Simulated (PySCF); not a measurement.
# GeH2F2 (SMILES [F][GeH2][F]): levels of theory compared

We compute a comparison of 6 runs (PBE/STO-3G, PBE/3-21G, PBE/6-31G, PBE/6-31G*, PBE/6-31G**, PBE/6-311G**) of GeH2F2. Input form: a Python script.

Program for the calculation: PySCF 2.14.0.

**1. The structure to begin with**

GeH2F2: 5 atoms, total charge 0, spin state singlet. SMILES: `[F][GeH2][F]`. Geometry: relaxed at PBE0-D4/def2-TZVP.

Bond lengths: F1–Ge2 1.724 Å, Ge2–F3 1.724 Å, Ge2–H4 1.527 Å, Ge2–H5 1.527 Å. Angles: F1–Ge2–F3 105.0°, F1–Ge2–H4 107.9°, F1–Ge2–H5 107.9°, F3–Ge2–H4 107.9°, F3–Ge2–H5 107.9°, H4–Ge2–H5 119.3°.

**2. The charge distribution at PBE/STO-3G (run 1)**

input.py

```python
import numpy
from pyscf import gto, scf, dft, lo

mol = gto.M(
    atom=[
    ('F', (-0.572600, 0.228500, 1.525800)),
    ('Ge', (0.103000, -0.071300, -0.032200)),
    ('F', (-0.974500, 0.694200, -1.139700)),
    ('H', (0.047300, -1.576200, -0.286700)),
    ('H', (1.446600, 0.651000, -0.108600)),
],
    basis='sto-3g',
    verbose=3,
    max_memory=1860,
)

ks = dft.RKS(mol, xc='pbe')
ks.grids.level = 4
ks.conv_tol = 1e-10
ks.kernel()
if not ks.converged:
    ks = ks.newton().run(ks.mo_coeff, ks.mo_occ)

e_final = ks.e_tot
print('Final energy', e_final)
dip = ks.dip_moment()
pop, q = ks.mulliken_pop()
quad = ks.quad_moment()
occ = ks.mo_coeff[:, ks.mo_occ > 0]
iaos = lo.vec_lowdin(lo.iao.iao(mol, occ), ks.get_ovlp())
c = iaos.T @ ks.get_ovlp() @ occ
pop_iao, q_iao = scf.hf.mulliken_pop(lo.iao.reference_mol(mol), (c * ks.mo_occ[ks.mo_occ > 0]) @ c.T, numpy.eye(c.shape[0]), verbose=0)
print('IAO charges', numpy.round(q_iao, 4))
```

Launch:

```
$ OMP_NUM_THREADS=1 python input.py
```

Log:

```text
converged SCF energy = -2250.45440988244
Final energy -2250.4544098824367
Dipole moment(X, Y, Z, Debye):  0.68716, -0.41754, -0.17665
 ** Mulliken pop  **
pop of  0 F 1s            1.99923
pop of  0 F 2s            1.97050
pop of  0 F 2px           1.82372
pop of  0 F 2py           1.90006
pop of  0 F 2pz           1.50007
pop of  1 Ge 1s           1.99998
pop of  1 Ge 2s           1.99873
pop of  1 Ge 3s           1.99611
pop of  1 Ge 4s           1.25783
pop of  1 Ge 2px          1.99953
pop of  1 Ge 2py          1.99952
pop of  1 Ge 2pz          1.99951
pop of  1 Ge 3px          1.97562
pop of  1 Ge 3py          1.97568
pop of  1 Ge 3pz          1.97471
pop of  1 Ge 4px          0.84224
pop of  1 Ge 4py          0.90184
pop of  1 Ge 4pz          0.70068
pop of  1 Ge 3dxy         1.96012
pop of  1 Ge 3dyz         1.98258
pop of  1 Ge 3dz^2        1.95730
pop of  1 Ge 3dxz         1.96096
pop of  1 Ge 3dx2-y2      1.96095
pop of  2 F 1s            1.99923
pop of  2 F 2s            1.97050
pop of  2 F 2px           1.71165
pop of  2 F 2py           1.82115
pop of  2 F 2pz           1.69106
pop of  3 H 1s            1.08447
pop of  4 H 1s            1.08446
 ** Mulliken atomic charges  **
charge of    0F =     -0.19359
charge of    1Ge =      0.55611
charge of    2F =     -0.19359
charge of    3H =     -0.08447
charge of    4H =     -0.08446
Traceless quadrupole moment (Debye*A):

IAO charges [-0.3355  0.95   -0.3355 -0.1395 -0.1395]
```

Wall time 4.2 s (1 thread of Intel Xeon Platinum 8259CL at 2.50GHz (Skylake/Cascade Lake), shared host); peak memory 0.23 GiB.

Atomic charges (e):

```
atom  Mulliken     IAO
  F1    -0.194  -0.336
 Ge2    +0.556  +0.950
  F3    -0.194  -0.336
  H4    -0.085  -0.140
  H5    -0.085  -0.140
```

**3. Energy and one-electron properties at PBE/3-21G (run 2)**

job.py

```python
import numpy
from pyscf import gto, scf, dft, lo

mol = gto.M(
    atom='''
F     -0.572600     0.228500     1.525800
Ge     0.103000    -0.071300    -0.032200
F     -0.974500     0.694200    -1.139700
H      0.047300    -1.576200    -0.286700
H      1.446600     0.651000    -0.108600
''',
    max_memory=1860,
    charge=0,
    basis='3-21g',
    verbose=3,
)

ks = dft.RKS(mol)
ks.xc = 'pbe'
ks.conv_tol = 1e-10
ks.grids.level = 4
ks.kernel()
if not ks.converged:
    ks = ks.newton().run(ks.mo_coeff, ks.mo_occ)

etot = ks.e_tot
print('Final energy', etot)
ks.analyze()
quad = ks.quad_moment()
occ = ks.mo_coeff[:, ks.mo_occ > 0]
iaos = lo.vec_lowdin(lo.iao.iao(mol, occ), ks.get_ovlp())
c = iaos.T @ ks.get_ovlp() @ occ
pop_iao, q_iao = scf.hf.mulliken_pop(lo.iao.reference_mol(mol), (c * ks.mo_occ[ks.mo_occ > 0]) @ c.T, numpy.eye(c.shape[0]), verbose=0)
print('IAO charges', numpy.round(q_iao, 4))
```

Launch:

```
$ OMP_NUM_THREADS=1 python job.py
```

Log:

```text
converged SCF energy = -2266.28792475824
[... 6 lines left out ...]
MO #5   energy= -43.4686085983146  occ= 2
[... 7 lines left out ...]
MO #13  energy= -1.06721327799895  occ= 2
[... 7 lines left out ...]
MO #21  energy= -0.369858202194304 occ= 2
[... 7 lines left out ...]
MO #29  energy= 0.0353397805922313 occ= 0
[... 7 lines left out ...]
MO #37  energy= 1.73435547313303   occ= 0
[... 13 lines left out ...]
Dipole moment(X, Y, Z, Debye):  1.83069, -1.11248, -0.47053
[... 2 lines left out ...]
IAO charges [-0.4376  1.1031 -0.4376 -0.114  -0.114 ]
```

It took 4.5 s on 1 thread of Intel Xeon Platinum 8259CL at 2.50GHz (Skylake/Cascade Lake), shared host; peak memory 0.27 GiB.

Atomic charges (e):

```
atom  Mulliken     IAO
  F1    -0.340  -0.438
 Ge2    +0.952  +1.103
  F3    -0.340  -0.438
  H4    -0.136  -0.114
  H5    -0.136  -0.114
```

**4. The charge distribution at PBE/6-31G (run 3)**

input.xyz

```xyz
5

F     -0.572600     0.228500     1.525800
Ge     0.103000    -0.071300    -0.032200
F     -0.974500     0.694200    -1.139700
H      0.047300    -1.576200    -0.286700
H      1.446600     0.651000    -0.108600
```

job.py

```python
# [F][GeH2][F]
import numpy
from pyscf import gto, scf, dft, lo

mol = gto.Mole()
mol.atom = 'input.xyz'
mol.basis = '6-31g'
mol.spin = 0
mol.verbose = 3
mol.max_memory = 1860
mol.charge = 0
mol.build()

mf = dft.RKS(mol, xc='pbe')
mf.conv_tol = 1e-10
mf.grids.level = 4
mf.kernel()
if not mf.converged:
    mf = mf.newton().run(mf.mo_coeff, mf.mo_occ)

etot = mf.e_tot
print('E(%s) = %.9f' % ('PBE', etot))
dip = mf.dip_moment()
pop, q = mf.mulliken_pop()
quad = mf.quad_moment()
occ = mf.mo_coeff[:, mf.mo_occ > 0]
iaos = lo.vec_lowdin(lo.iao.iao(mol, occ), mf.get_ovlp())
c = iaos.T @ mf.get_ovlp() @ occ
pop_iao, q_iao = scf.hf.mulliken_pop(lo.iao.reference_mol(mol), (c * mf.mo_occ[mf.mo_occ > 0]) @ c.T, numpy.eye(c.shape[0]), verbose=0)
print('IAO charges', numpy.round(q_iao, 4))
```

Launch:

```
$ OMP_NUM_THREADS=1 python job.py
```

Log:

```text
converged SCF energy = -2277.03414872114
E(PBE) = -2277.034148721
Dipole moment(X, Y, Z, Debye):  2.42122, -1.47133, -0.62228
 ** Mulliken pop  **
pop of  0 F 1s            1.99705
pop of  0 F 2s            0.93209
pop of  0 F 3s            1.04970
pop of  0 F 2px           1.12101
pop of  0 F 2py           1.14808
pop of  0 F 2pz           1.01058
pop of  0 F 3px           0.73946
pop of  0 F 3py           0.75772
pop of  0 F 3pz           0.64387
pop of  1 Ge 1s           1.99996
pop of  1 Ge 2s           1.99946
pop of  1 Ge 3s           1.99798
pop of  1 Ge 4s           1.26508
pop of  1 Ge 5s           0.01868
pop of  1 Ge 2px          1.99971
pop of  1 Ge 2py          1.99973
pop of  1 Ge 2pz          1.99969
pop of  1 Ge 3px          1.99478
pop of  1 Ge 3py          1.99506
pop of  1 Ge 3pz          1.99428
pop of  1 Ge 4px          0.62235
pop of  1 Ge 4py          0.74245
pop of  1 Ge 4pz          0.40477
pop of  1 Ge 5px          0.02885
pop of  1 Ge 5py          0.03506
pop of  1 Ge 5pz          0.01946
pop of  1 Ge 3dxy         1.37505
pop of  1 Ge 3dyz         1.37759
pop of  1 Ge 3dz^2        1.37703
pop of  1 Ge 3dxz         1.37546
pop of  1 Ge 3dx2-y2      1.37710
pop of  1 Ge 4dxy         0.61951
pop of  1 Ge 4dyz         0.61964
pop of  1 Ge 4dz^2        0.61857
pop of  1 Ge 4dxz         0.61748
pop of  1 Ge 4dx2-y2      0.62011
pop of  2 F 1s            1.99705
pop of  2 F 2s            0.93209
pop of  2 F 3s            1.04970
pop of  2 F 2px           1.08555
pop of  2 F 2py           1.12311
pop of  2 F 2pz           1.07102
pop of  2 F 3px           0.70569
pop of  2 F 3py           0.73394
pop of  2 F 3pz           0.70141
pop of  3 H 1s            0.49810
pop of  3 H 2s            0.55489
pop of  4 H 1s            0.49807
pop of  4 H 2s            0.55493
 ** Mulliken atomic charges  **
charge of    0F =     -0.39956
charge of    1Ge =      0.90510
charge of    2F =     -0.39956
charge of    3H =     -0.05298
charge of    4H =     -0.05300
Traceless quadrupole moment (Debye*A):

IAO charges [-0.4626  1.0779 -0.4626 -0.0764 -0.0763]
```

Run time: 6 s. Hardware: 1 thread of Intel Xeon Platinum 8259CL at 2.50GHz (Skylake/Cascade Lake), shared host; peak memory 0.29 GiB.

Atomic charges (e):

```
atom  Mulliken     IAO
  F1    -0.400  -0.463
 Ge2    +0.905  +1.078
  F3    -0.400  -0.463
  H4    -0.053  -0.076
  H5    -0.053  -0.076
```

Runs 4 to 5 aren't shown in full; the table further down has their settings and results.

**5. The charge distribution at PBE/6-311G(d,p) (run 6)**

calc.py

```python
import numpy
from pyscf import gto, scf, dft, lo

mol = gto.M(
    atom=[
    ('F', (-0.572600, 0.228500, 1.525800)),
    ('Ge', (0.103000, -0.071300, -0.032200)),
    ('F', (-0.974500, 0.694200, -1.139700)),
    ('H', (0.047300, -1.576200, -0.286700)),
    ('H', (1.446600, 0.651000, -0.108600)),
],
    basis='6-311g**',
    max_memory=1860,
    charge=0,
    verbose=4,
)

calc0 = dft.RKS(mol, xc='pbe')
calc0.grids.level = 4
calc0.conv_tol = 1e-10
calc0.kernel()
if not calc0.converged:
    calc0 = calc0.newton().run(calc0.mo_coeff, calc0.mo_occ)

etot = calc0.e_tot
print(f'total energy: {etot:.8f} hartree')
calc0.analyze()
quad = calc0.quad_moment()
occ = calc0.mo_coeff[:, calc0.mo_occ > 0]
iaos = lo.vec_lowdin(lo.iao.iao(mol, occ), calc0.get_ovlp())
c = iaos.T @ calc0.get_ovlp() @ occ
pop_iao, q_iao = scf.hf.mulliken_pop(lo.iao.reference_mol(mol), (c * calc0.mo_occ[calc0.mo_occ > 0]) @ c.T, numpy.eye(c.shape[0]), verbose=0)
print('IAO charges', numpy.round(q_iao, 4))
```

Launch:

```
$ OMP_NUM_THREADS=1 python calc.py
```

Log:

```text
PySCF version 2.14.0

[... 91 lines left out ...]
MO #3   energy= -43.8302771622652  occ= 2
[... 17 lines left out ...]
MO #21  energy= -0.397809492323204 occ= 2
[... 17 lines left out ...]
MO #39  energy= 0.555446466376414  occ= 0
[... 17 lines left out ...]
MO #57  energy= 1.74325611848814   occ= 0
[... 17 lines left out ...]
MO #75  energy= 3.79437496275595   occ= 0
[... 117 lines left out ...]
Dipole moment(X, Y, Z, Debye):  2.07207, -1.25913, -0.53259
[... 2 lines left out ...]
IAO charges [-0.4848  1.1551 -0.4848 -0.0927 -0.0927]
```

Run time: 9.6 s. Hardware: 1 thread of Intel Xeon Platinum 8259CL at 2.50GHz (Skylake/Cascade Lake), shared host; peak memory 0.45 GiB.

Atomic charges (e):

```
atom  Mulliken     IAO
  F1    -0.420  -0.485
 Ge2    +1.005  +1.155
  F3    -0.420  -0.485
  H4    -0.083  -0.093
  H5    -0.083  -0.093
```

**6. Overview of the runs**

```
run                              level   energy (Eh)  dipole moment (D)  HOMO energy (eV)  LUMO energy (eV)  wall time
  1                         PBE/STO-3G  -2250.454410               0.82             -1.96              4.94      4.2 s
  2                          PBE/3-21G  -2266.287925               2.19             -7.67              0.05      4.5 s
  3                          PBE/6-31G  -2277.034149               2.90             -8.23             -0.77        6 s
  4   PBE/6-31G* (spherical functions)  -2277.142892               2.29             -8.08             -0.55      7.2 s
  5  PBE/6-31G** (spherical functions)  -2277.145270               2.30             -8.06             -0.58      7.8 s
  6                       PBE/6-311G**  -2277.462721               2.48             -8.36             -0.89      9.6 s
```

**7. Results**

| quantity | value |
| --- | --- |
| run 6: total energy | -2277.46272 Eh |
| run 6: dipole moment | 2.48 D |
| run 6: HOMO energy | -8.36 eV |
| run 6: LUMO energy | -0.89 eV |
| run 6: HOMO–LUMO gap | 7.47 eV |

What this shows: The dipole moment (its size) runs from 0.82 D (PBE/STO-3G) to 2.90 D (PBE/6-31G). The HOMO–LUMO gap runs from 6.90 eV (PBE/STO-3G) to 7.71 eV (PBE/3-21G). In run 1 the basis is minimal, so the values are rough. All runs together took 39 s, the longest 9.6 s.
